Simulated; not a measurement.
# Sr: one candidate structure, part 3 of 3

Where does Sr go from the start given, alpha-boron type (R-3m, No. 166)?

DFT PBE, scalar-relativistic, plane waves, PAW. Earlier steps stand in the parts before.

### Step 4. Relaxing cell and atoms

input.yaml reads:

```yaml
crystal:
  lattice:
    - [4.8791223108, 2.8169625796, 10.7950136812]
    - [-4.8791223108, 2.8169625796, 10.7950136812]
    - [0.0, -5.6339251591, 10.7950136812]
  atoms:
    - { symbol: Sr, position: [0.0824542887, 0.5248600702, 0.0824542887] }
    - { symbol: Sr, position: [0.0824542887, 0.0824542887, 0.5248600702] }
    - { symbol: Sr, position: [0.5248600702, 0.0824542887, 0.0824542887] }
    - { symbol: Sr, position: [0.9175457113, 0.4751399298, 0.9175457113] }
    - { symbol: Sr, position: [0.4751399298, 0.9175457113, 0.9175457113] }
    - { symbol: Sr, position: [0.9175457113, 0.9175457113, 0.4751399298] }
    - { symbol: Sr, position: [0.2286008244, 0.6280019066, 0.2286008244] }
    - { symbol: Sr, position: [0.2286008244, 0.2286008244, 0.6280019066] }
    - { symbol: Sr, position: [0.6280019066, 0.2286008244, 0.2286008244] }
    - { symbol: Sr, position: [0.7713991756, 0.3719980934, 0.7713991756] }
    - { symbol: Sr, position: [0.3719980934, 0.7713991756, 0.7713991756] }
    - { symbol: Sr, position: [0.7713991756, 0.7713991756, 0.3719980934] }
basis:
  ecutwfc: 420
kpoints:
  mp_grid: { grid: [6, 6, 6] }
hamiltonian:
  xc: pbe
scf:
  occupations: { method: gaussian, width: 0.1 }
output:
  forces: true
  stress: true
  eigenvalues: true
relax:
  adjacent_minimum: "off"
  f_tol: 0.01
  max_steps: 80
  cell: { stress_tol: 0.05 }
```

What it wrote:

```text
Warning: RAYON_NUM_THREADS=1 ignored (pool sized by the plan → 1); use --threads N
Engine: dft, aarch64-unknown-linux-gnu
Pseudopotentials: kind: paw
Pseudopotential: Sr, paw, valence charge 10, recommended cutoff 420 eV (normal), Sr.paw
Functional definition: PBE
  parameter kappa = 0.804
  parameter beta = 0.06672455060314922
  exchange = pbe_x(kappa = kappa, mu = beta*pi^2/3)
  correlation = pbe_c(beta = beta)
Crystal: 12 atoms, lattice volume = 890.220 Å³
Basis set: ecut = 420 eV, 17437 PW (Γ), exchange–correlation on 180×180×180 points (8 copies of the dense FFT grid, shifted against one another)
Bands: 72, of which v1, the nominal top of the filled ones, is band 60 counted from 1 (59 counted from 0)
Symmetry: 12 space group operations
Space group: R-3m (ITA 166), of the structure as read, at distance tolerance 9.6e-5 Å
k-points: 32 of 216
Non-local potential: Sr, projectors of the file, l = 0: 3, l = 1: 2, l = 2: 2
PAW form: soft (Blöchl's): semilocal exchange-correlation on the pseudo side does not see the compensation charge
PAW one-centre angular grid: Sr, 110 points (default); XC on 64 Gauss nodes
Initial density: superposition of atomic densities (neutral atoms: chi_scale 0, normalization atom), corrected by the library's trained network
Initial wavefunctions: pseudopotential atomic-orbital guess
Functional: x = pbe(κ = 0.804, μ = 0.2195149727645171), c = pbe(β = 0.06672455060314922)
SCF iter   1: F=—  HF=-42524.431770 eV  |F-HF|=—  |Δ(HF+E_count)|=         —  Δρ=1.52e-3  dr2=1.73e-1  ethr=1.77e-3  ⟨swp⟩=13.8  Hψ=13076  notcnv=0
preconditioner: auto → LDOS  [metal: Δε(μ)=0.006 eV  Ē_g=1.543 eV  σ=0.100 eV  W_gap=0.03  n_scr=96 (ndim 8)  ℏωp=6.1 eV  f_vac=0.045  D(μ)=24.92/eV (n_scr^D=180)  β→1.0]
SCF iter   2: F=—  HF=-42524.431296 eV  |F-HF|=—  |Δ(HF+E_count)|=   4.74e-4  Δρ=5.47e-4  dr2=8.94e-3  ethr=1.44e-4  ⟨swp⟩=3.0  Hψ=3302  notcnv=0  defer=3
SCF iter   3: F=—  HF=-42524.433462 eV  |F-HF|=—  |Δ(HF+E_count)|=   2.17e-3  Δρ=3.09e-4  dr2=3.71e-3  ethr=7.45e-6  ⟨swp⟩=3.0  Hψ=4011  notcnv=0  defer=3
SCF iter   4: F=—  HF=-42524.433383 eV  |F-HF|=—  |Δ(HF+E_count)|=   7.89e-5  Δρ=1.40e-4  dr2=3.84e-4  ethr=3.09e-6  ⟨swp⟩=2.0  Hψ=3876  notcnv=0  defer=3
SCF iter   5: F=—  HF=-42524.433343 eV  |F-HF|=—  |Δ(HF+E_count)|=   4.03e-5  Δρ=2.52e-5  dr2=1.27e-5  ethr=3.20e-7  ⟨swp⟩=2.5  Hψ=3946  notcnv=0  defer=3
SCF iter   6: F=—  HF=-42524.432741 eV  |F-HF|=—  |Δ(HF+E_count)|=   6.01e-4  Δρ=9.50e-6  dr2=1.28e-6  ethr=1.06e-8  ⟨swp⟩=3.4  Hψ=3598  notcnv=0  defer=4
SCF iter   7: F=—  HF=-42524.432742 eV  |F-HF|=—  |Δ(HF+E_count)|=   6.16e-7  Δρ=3.03e-6  dr2=2.44e-7  ethr=1.07e-9  ⟨swp⟩=3.1  Hψ=3957  notcnv=0  defer=4
SCF iter   8: F=-42524.432742 eV  HF=-42524.432742 eV  |F-HF|=2.62e-8  |Δ(HF+E_count)|=   1.78e-7  Δρ=1.11e-6  dr2=4.39e-8  ethr=8.33e-11  ⟨swp⟩=15.7  Hψ=12440  notcnv=0
SCF 1 converged in 8 iterations: F = -42524.432742 eV  dr2 = 4.39e-8
relax step   1: F+E_penalty+E_count = -42524.43274199 eV  Δ(F+E_penalty+E_count) = +0.000e0 eV  max|allowed force component| = 2.707e-2 eV/Å  Δτ_max = 0.0000 Å  P = +0.103 GPa  Ω = 890.220 Å³  (8 SCF iters, dr2 threshold 1.00e-7 eV, accepted)
Crystal: 12 atoms, lattice volume = 895.120 Å³
Basis set: ecut = 420 eV, 17539 PW (Γ), exchange–correlation on 180×180×180 points (8 copies of the dense FFT grid, shifted against one another)
Initial density: handed on by an earlier stage of this run
Initial wavefunctions: those handed on with the density
iter 1 solved again at ethr=6.46e-7 eV; its pass at ethr=3.10e-3 eV (dr2=7.76e-4 eV) is discarded
SCF iter   1: F=—  HF=-42524.437741 eV  |F-HF|=—  |Δ(HF+E_count)|=         —  Δρ=1.47e-4  dr2=1.05e-3  ethr=6.46e-7  ⟨swp⟩=4.5  Hψ=13097  notcnv=0
preconditioner: auto → LDOS  [metal: Δε(μ)=0.006 eV  Ē_g=1.537 eV  σ=0.100 eV  W_gap=0.03  n_scr=96 (ndim 8)  ℏωp=6.1 eV  f_vac=0.055  D(μ)=24.52/eV (n_scr^D=174)  β→1.0]
SCF iter   2: F=—  HF=-42524.437597 eV  |F-HF|=—  |Δ(HF+E_count)|=   1.44e-4  Δρ=5.20e-5  dr2=9.95e-5  ethr=6.46e-7  ⟨swp⟩=2.0  Hψ=3241  notcnv=0
SCF iter   3: F=—  HF=-42524.437598 eV  |F-HF|=—  |Δ(HF+E_count)|=   9.61e-7  Δρ=2.27e-5  dr2=1.39e-5  ethr=8.29e-8  ⟨swp⟩=2.0  Hψ=3307  notcnv=0
SCF iter   4: F=—  HF=-42524.436985 eV  |F-HF|=—  |Δ(HF+E_count)|=   6.13e-4  Δρ=6.38e-6  dr2=9.05e-7  ethr=1.16e-8  ⟨swp⟩=2.2  Hψ=3321  notcnv=0
SCF iter   5: F=—  HF=-42524.436986 eV  |F-HF|=—  |Δ(HF+E_count)|=   3.73e-7  Δρ=1.82e-6  dr2=1.13e-7  ethr=7.54e-10  ⟨swp⟩=3.0  Hψ=2948  notcnv=0
SCF iter   6: F=-42524.436986 eV  HF=-42524.436986 eV  |F-HF|=2.46e-9  |Δ(HF+E_count)|=   9.27e-8  Δρ=8.46e-7  dr2=2.53e-8  ethr=3.82e-11  ⟨swp⟩=10.4  Hψ=11232  notcnv=0
SCF 2 converged in 6 iterations: F = -42524.436986 eV  dr2 = 2.53e-8
relax step   2: F+E_penalty+E_count = -42524.43698575 eV  Δ(F+E_penalty+E_count) = -4.244e-3 eV  max|allowed force component| = 1.275e-2 eV/Å  Δτ_max = 0.0087 Å  P = +0.077 GPa  Ω = 895.120 Å³  energy of the carried Pulay correction = -4.015e-5 eV  (6 SCF iters, dr2 threshold 4.58e-8 eV, accepted)
Crystal: 12 atoms, lattice volume = 908.933 Å³
Basis set: ecut = 420 eV, 17791 PW (Γ), exchange–correlation on 180×180×180 points (8 copies of the dense FFT grid, shifted against one another)
iter 1 solved again at ethr=7.28e-7 eV; its pass at ethr=3.10e-3 eV (dr2=8.74e-4 eV) is discarded
SCF iter   1: F=—  HF=-42524.441750 eV  |F-HF|=—  |Δ(HF+E_count)|=         —  Δρ=2.30e-4  dr2=8.87e-4  ethr=7.28e-7  ⟨swp⟩=5.7  Hψ=14550  notcnv=0
preconditioner: auto → LDOS  [metal: Δε(μ)=0.009 eV  Ē_g=1.542 eV  σ=0.100 eV  W_gap=0.05  n_scr=96 (ndim 8)  ℏωp=6.0 eV  f_vac=0.058  D(μ)=24.26/eV (n_scr^D=174)  β→1.0]
SCF iter   2: F=—  HF=-42524.441806 eV  |F-HF|=—  |Δ(HF+E_count)|=   5.62e-5  Δρ=6.64e-5  dr2=1.22e-4  ethr=7.28e-7  ⟨swp⟩=2.3  Hψ=3009  notcnv=0
SCF iter   3: F=—  HF=-42524.441820 eV  |F-HF|=—  |Δ(HF+E_count)|=   1.43e-5  Δρ=3.55e-5  dr2=3.17e-5  ethr=1.02e-7  ⟨swp⟩=2.0  Hψ=3302  notcnv=0
SCF iter   4: F=—  HF=-42524.441822 eV  |F-HF|=—  |Δ(HF+E_count)|=   1.72e-6  Δρ=1.44e-5  dr2=4.70e-6  ethr=2.65e-8  ⟨swp⟩=2.1  Hψ=3325  notcnv=0
SCF iter   5: F=—  HF=-42524.441202 eV  |F-HF|=—  |Δ(HF+E_count)|=   6.20e-4  Δρ=4.03e-6  dr2=6.03e-7  ethr=3.91e-9  ⟨swp⟩=2.0  Hψ=3327  notcnv=0
SCF iter   6: F=—  HF=-42524.441202 eV  |F-HF|=—  |Δ(HF+E_count)|=   2.17e-7  Δρ=2.15e-6  dr2=1.13e-7  ethr=5.03e-10  ⟨swp⟩=3.6  Hψ=4086  notcnv=0
SCF iter   7: F=—  HF=-42524.441202 eV  |F-HF|=—  |Δ(HF+E_count)|=   4.60e-8  Δρ=5.64e-7  dr2=1.82e-8  ethr=9.40e-11  ⟨swp⟩=3.4  Hψ=4560  notcnv=0
SCF iter   8: F=-42524.441202 eV  HF=-42524.441202 eV  |F-HF|=2.47e-10  |Δ(HF+E_count)|=   1.86e-8  Δρ=3.71e-7  dr2=3.30e-9  ethr=1.43e-11  ⟨swp⟩=9.0  Hψ=9170  notcnv=0
SCF 3 converged in 8 iterations: F = -42524.441202 eV  dr2 = 3.30e-9
relax step   3: F+E_penalty+E_count = -42524.44120219 eV  Δ(F+E_penalty+E_count) = -4.216e-3 eV  max|allowed force component| = 4.268e-3 eV/Å  Δτ_max = 0.0153 Å  P = +0.004 GPa  Ω = 908.933 Å³  energy of the carried Pulay correction = -1.521e-4 eV  (8 SCF iters, dr2 threshold 1.72e-8 eV, accepted)
Initial wavefunctions: pseudopotential atomic-orbital guess (no wavefunctions were taken with the density)
iter 1 solved again at ethr=1.34e-5 eV; its pass at ethr=3.10e-3 eV (dr2=1.61e-2 eV) is discarded
SCF iter   1: F=—  HF=-42524.441956 eV  |F-HF|=—  |Δ(HF+E_count)|=         —  Δρ=9.26e-6  dr2=8.50e-7  ethr=1.34e-5  ⟨swp⟩=4.4  Hψ=19117  notcnv=0
eigensolver tolerance schedule: the retry pair's looser diagonalisation over-reported the residual by 18934.09 of it (diagonalisation noise at an unbounded share of the residual, at the tolerance the schedule requests for it); recorded, not acted on — ethr = c·dr2/N_el stays at c = 1.0e-1
preconditioner: auto → LDOS  [metal: Δε(μ)=0.001 eV  Ē_g=1.539 eV  σ=0.100 eV  W_gap=0.00  n_scr=96 (ndim 8)  ℏωp=6.0 eV  f_vac=0.058  D(μ)=24.25/eV (n_scr^D=174)  β→1.0]
SCF iter   2: F=—  HF=-42524.441365 eV  |F-HF|=—  |Δ(HF+E_count)|=   5.91e-4  Δρ=5.35e-6  dr2=6.81e-7  ethr=7.08e-10  ⟨swp⟩=5.5  Hψ=7225  notcnv=0
SCF iter   3: F=—  HF=-42524.441365 eV  |F-HF|=—  |Δ(HF+E_count)|=   7.76e-8  Δρ=1.96e-6  dr2=1.31e-7  ethr=5.67e-10  ⟨swp⟩=1.2  Hψ=2309  notcnv=0
SCF iter   4: F=—  HF=-42524.441365 eV  |F-HF|=—  |Δ(HF+E_count)|=   3.10e-9  Δρ=9.84e-7  dr2=4.00e-8  ethr=1.09e-10  ⟨swp⟩=1.4  Hψ=2318  notcnv=0
SCF iter   5: F=—  HF=-42524.441365 eV  |F-HF|=—  |Δ(HF+E_count)|=   1.44e-9  Δρ=2.22e-7  dr2=1.50e-9  ethr=3.33e-11  ⟨swp⟩=3.5  Hψ=4312  notcnv=0
SCF iter   6: F=—  HF=-42524.441365 eV  |F-HF|=—  |Δ(HF+E_count)|=  7.28e-12  Δρ=8.02e-8  dr2=1.41e-10  ethr=1.25e-12  ⟨swp⟩=3.0  Hψ=4515  notcnv=0
SCF iter   7: F=-42524.441365 eV  HF=-42524.441365 eV  |F-HF|=7.28e-12  |Δ(HF+E_count)|=  8.73e-11  Δρ=3.56e-8  dr2=5.11e-11  ethr=1.00e-12  ⟨swp⟩=10.4  Hψ=10330  notcnv=0
SCF 4 converged in 7 iterations: F = -42524.441365 eV  dr2 = 5.11e-11
relax step   4: F+E_penalty+E_count = -42524.44136493 eV  Δ(F+E_penalty+E_count) = -1.627e-4 eV  max|allowed force component| = 4.267e-3 eV/Å  Δτ_max = 0.0000 Å  P = +0.004 GPa  Ω = 908.933 Å³  stress off target by 9.62e-3 GPa  SCF on the basis re-selected at this cell (its energy is not comparable with the rows above)  (7 SCF iters)
basis re-selected at this cell: Δ(F+E_penalty+E_count) = -1.627e-4 eV, ΔP = +0.000 GPa vs the last step (what re-selecting the basis moved, of the pressure what is left beyond the Pulay correction that the steps carried, after the strain that the cell walked since its last selection, with what the two solves' SCF thresholds leave and, on support functions, any second-order correction that the steps lacked; it is no measure of the basis error at this ecutwfc). This SCF's stress stands 9.62e-3 GPa from its target on what of the cell is left free (relax.cell.stress_tol is 5.00e-2 GPa) and its largest allowed force component is 4.27e-3 eV/Å (relax.f_tol is 1.00e-2 eV/Å): within both
SCF converged after 7 iterations
Free energy (F): -42524.441365 eV
Harris-Foulkes:  -42524.441365 eV  (|F-HF|=7.28e-12)
Internal energy: -42524.320101 eV  (E = F + TS)
E sigma→0 (E₀):  -42524.380733 eV
Entropy (-TS):   -0.121264 eV (-10.105 meV/atom)
Fermi energy:    3.002978 eV
--- Per-component energies (eV) ---
  E_band       = -1921.519669
  E_kinetic    = 2884.612666
  E_local      = -11459.786980  (includes V_loc(G=0)·N_el)
  E_nonlocal   = 2437.849011
  E_hartree    = 3302.239672
  E_xc         = -2046.220042
  E_vxc        = -1899.614989  (∫ρ·V_xc dr)
  E_paw        = -32336.963231  (= ΣΔE_a)
  E_vpaw       = -489.058284  (= ΣTr[D̂ρ^β])
  E_aug_tail   = -0.000014  (compensation charges beyond the density's cutoff)
  E_ewald      = -5306.051183
  E_smearing   = -0.121264  (= −TS)
  E_closure    = -0.000000  (closes the sum)
  Σ components = -42524.441365   (vs F -42524.441365, Δ=0.00e0)
--- Forces (eV/Å), atoms counted from 1 ---
  atom   1  Sr    -0.00369560     0.00213366     0.00057108
  atom   2  Sr     0.00000000    -0.00426732     0.00057108
  atom   3  Sr     0.00369560     0.00213366     0.00057108
  atom   4  Sr     0.00369560    -0.00213366    -0.00057108
  atom   5  Sr    -0.00369560    -0.00213366    -0.00057108
  atom   6  Sr    -0.00000000     0.00426732    -0.00057108
  atom   7  Sr     0.00132162    -0.00076304     0.00127852
  atom   8  Sr     0.00000000     0.00152608     0.00127852
  atom   9  Sr    -0.00132162    -0.00076304     0.00127852
  atom  10  Sr    -0.00132162     0.00076304    -0.00127852
  atom  11  Sr     0.00132162     0.00076304    -0.00127852
  atom  12  Sr    -0.00000000    -0.00152608    -0.00127852
  max |Σ_I F_I| component: 4.34e-18 eV/Å
--- Stress (GPa, compression-positive) ---
        0.009623       0.000000       0.000000
        0.000000       0.009623      -0.000000
       -0.000000      -0.000000      -0.007623
  P = ⅓ Tr σ = 0.0039 GPa (0.039 kbar)
--- Band table (eV; the first three rows and the last of 32) ---
  k-point 0: bands = ["-34.2557", "-34.2531", "-34.2531", "-34.2528", "-34.2503", "-34.2503", "-33.7996", "-33.7848", "-33.7848", "-33.7820", "-33.7761", "-33.7761", "-16.2452", "-16.2452", "-16.2399", "-16.2396", "-16.2396", "-16.2341", "-16.2242", "-16.2217", "-16.2216", "-16.2216", "-16.2151", "-16.1895", "-16.1895", "-16.1815", "-16.1815", "-16.1703", "-16.1594", "-16.1594", "-15.9226", "-15.8501", "-15.8501", "-15.8400", "-15.8391", "-15.8391", "-15.7991", "-15.7920", "-15.7704", "-15.7508", "-15.7508", "-15.7389", "-15.7389", "-15.7193", "-15.7193", "-15.6666", "-15.6666", "-15.6364", "-0.1464", "1.2577", "1.4831", "1.9066", "1.9066", "2.0641", "2.0641", "2.0764", "2.4348", "2.4348", "2.5655", "2.8154", "2.8154", "2.8981", "3.0497", "3.1283", "3.4416", "3.4996", "3.4996", "3.5223", "3.5228", "3.5228", "3.8148", "3.9381"]
  k-point 1: bands = ["-34.2556", "-34.2536", "-34.2531", "-34.2523", "-34.2504", "-34.2503", "-33.7988", "-33.7858", "-33.7848", "-33.7831", "-33.7761", "-33.7748", "-16.2451", "-16.2444", "-16.2396", "-16.2395", "-16.2388", "-16.2335", "-16.2240", "-16.2224", "-16.2217", "-16.2208", "-16.2158", "-16.1901", "-16.1895", "-16.1832", "-16.1817", "-16.1693", "-16.1600", "-16.1594", "-15.9189", "-15.8566", "-15.8528", "-15.8487", "-15.8342", "-15.8282", "-15.8001", "-15.7992", "-15.7698", "-15.7529", "-15.7525", "-15.7360", "-15.7308", "-15.7185", "-15.7172", "-15.6686", "-15.6648", "-15.6405", "-0.0728", "1.2483", "1.4817", "1.5906", "1.7638", "1.9395", "2.1221", "2.1464", "2.5202", "2.5599", "2.6889", "2.7713", "2.9482", "3.0564", "3.0918", "3.1883", "3.4538", "3.4864", "3.4940", "3.5344", "3.5618", "3.5744", "3.8302", "3.9361"]
  k-point 2: bands = ["-34.2553", "-34.2541", "-34.2531", "-34.2518", "-34.2506", "-34.2503", "-33.7967", "-33.7891", "-33.7848", "-33.7836", "-33.7761", "-33.7730", "-16.2450", "-16.2425", "-16.2396", "-16.2396", "-16.2362", "-16.2325", "-16.2235", "-16.2225", "-16.2220", "-16.2205", "-16.2175", "-16.1911", "-16.1895", "-16.1867", "-16.1820", "-16.1671", "-16.1615", "-16.1594", "-15.9093", "-15.8698", "-15.8555", "-15.8554", "-15.8264", "-15.8179", "-15.8108", "-15.8035", "-15.7677", "-15.7565", "-15.7551", "-15.7316", "-15.7296", "-15.7125", "-15.7029", "-15.6731", "-15.6616", "-15.6516", "0.1437", "0.9403", "1.3213", "1.6276", "1.7546", "1.8371", "1.9260", "2.0685", "2.5880", "2.8039", "2.8102", "2.9798", "3.0518", "3.2147", "3.2419", "3.3806", "3.4504", "3.4552", "3.5428", "3.5863", "3.6671", "3.6845", "3.8636", "3.8786"]
  k-point 31: bands = ["-34.2556", "-34.2531", "-34.2531", "-34.2529", "-34.2503", "-34.2503", "-33.7996", "-33.7848", "-33.7848", "-33.7820", "-33.7761", "-33.7761", "-16.2453", "-16.2453", "-16.2401", "-16.2396", "-16.2396", "-16.2342", "-16.2275", "-16.2204", "-16.2193", "-16.2193", "-16.2164", "-16.1900", "-16.1900", "-16.1815", "-16.1815", "-16.1662", "-16.1615", "-16.1615", "-15.9222", "-15.8506", "-15.8506", "-15.8403", "-15.8383", "-15.8383", "-15.7992", "-15.7920", "-15.7709", "-15.7508", "-15.7508", "-15.7389", "-15.7389", "-15.7193", "-15.7193", "-15.6666", "-15.6666", "-15.6364", "0.0205", "0.5854", "1.6776", "1.6776", "2.0327", "2.2646", "2.2646", "2.3982", "2.5914", "2.6288", "2.6288", "2.8553", "2.8681", "2.8681", "2.9460", "3.0541", "3.3300", "3.3923", "3.3923", "3.5706", "3.5763", "3.5763", "3.6852", "3.6852"]
--- Relaxed structure (3 steps of the walk, 3 accepted, 1 SCFs on fresh bases) ---
  F+E_penalty+E_count = -42524.44136493 eV   max|allowed force component| = 4.267e-3 eV/Å   (the final SCF, on the basis selected at the relaxed cell)
  cell:  # Å, volume = 908.9333 Å³
    - [4.913302323426197, 2.8366964190569095, 10.869120932789771]
    - [-4.913302323426197, 2.8366964190569095, 10.869120932789771]
    - [-4.709203034130499e-34, -5.673392838063476, 10.86912093280291]
  atoms:
    - { symbol: Sr, position: [0.08250257892578544, 0.5260252570910962, 0.08250257892578541] }
    - { symbol: Sr, position: [0.0825025789257855, 0.0825025789257855, 0.5260252570910962] }
    - { symbol: Sr, position: [0.5260252570910962, 0.08250257892578544, 0.08250257892578541] }
    - { symbol: Sr, position: [0.9174974210742144, 0.4739747429089038, 0.9174974210742144] }
    - { symbol: Sr, position: [0.4739747429089038, 0.9174974210742144, 0.9174974210742144] }
    - { symbol: Sr, position: [0.9174974210742144, 0.9174974210742144, 0.47397474290890385] }
    - { symbol: Sr, position: [0.2277264278475018, 0.6276561798248177, 0.22772642784750177] }
    - { symbol: Sr, position: [0.22772642784750177, 0.22772642784750177, 0.6276561798248177] }
    - { symbol: Sr, position: [0.6276561798248177, 0.2277264278475018, 0.22772642784750177] }
    - { symbol: Sr, position: [0.772273572152498, 0.3723438201751821, 0.772273572152498] }
    - { symbol: Sr, position: [0.3723438201751821, 0.772273572152498, 0.772273572152498] }
    - { symbol: Sr, position: [0.772273572152498, 0.772273572152498, 0.37234382017518214] }
```

Run time: 24 min. Hardware: 1 thread of an Arm CPU, shared host; peak memory 2 GiB.

Relaxation path:

| step | energy from step 1 (eV/cell) | largest force component (eV/Å) | pressure (GPa) | volume (Å³) |
| --- | --- | --- | --- | --- |
| 1 | 0.0000 | 0.0271 | 0.10 | 890.22 |
| 2 | -0.0042 | 0.0127 | 0.08 | 895.12 |
| 3 | -0.0085 | 0.0043 | 0.00 | 908.93 |
| 4 | -0.0086 | 0.0043 | 0.00 | 908.93 |

Step 1 is the start. Step 4 repeats the geometry before it on a plane-wave basis chosen anew for that cell, so its energy need not be comparable with the rows above.

Lengths and angles in the start's conventional setting:

|  | before | after | change |
| --- | --- | --- | --- |
| a (Å) | 9.758 | 9.827 | +0.7 % |
| b (Å) | 9.758 | 9.827 | +0.7 % |
| c (Å) | 32.385 | 32.607 | +0.7 % |
| volume (Å³/atom) | 74.18 | 75.74 | +2.1 % |
| shortest distance (Å) | 3.851 | 3.854 | +0.1 % |
| space group (0.01 Å) | R-3m | R-3m | same |

Forces and stress were held to the start's 12 operations: a distortion of lower symmetry was not tested.

### Step 5. Results

What follows sums up all 3 parts. Changes of volume or cell count from the first structure of part 1.

| quantity | value |
| --- | --- |
| cell (conventional) | a = 9.827 Å, b = 9.827 Å, c = 32.607 Å, α = 90.00°, β = 90.00°, γ = 120.00° |
| space group | R-3m (No. 166) |
| volume | 75.74 Å³/atom |
| gap on the mesh | none (metal) |

The space group stayed R-3m, and from the first guess the volume went from 60.81 to 75.74 Å³/atom.
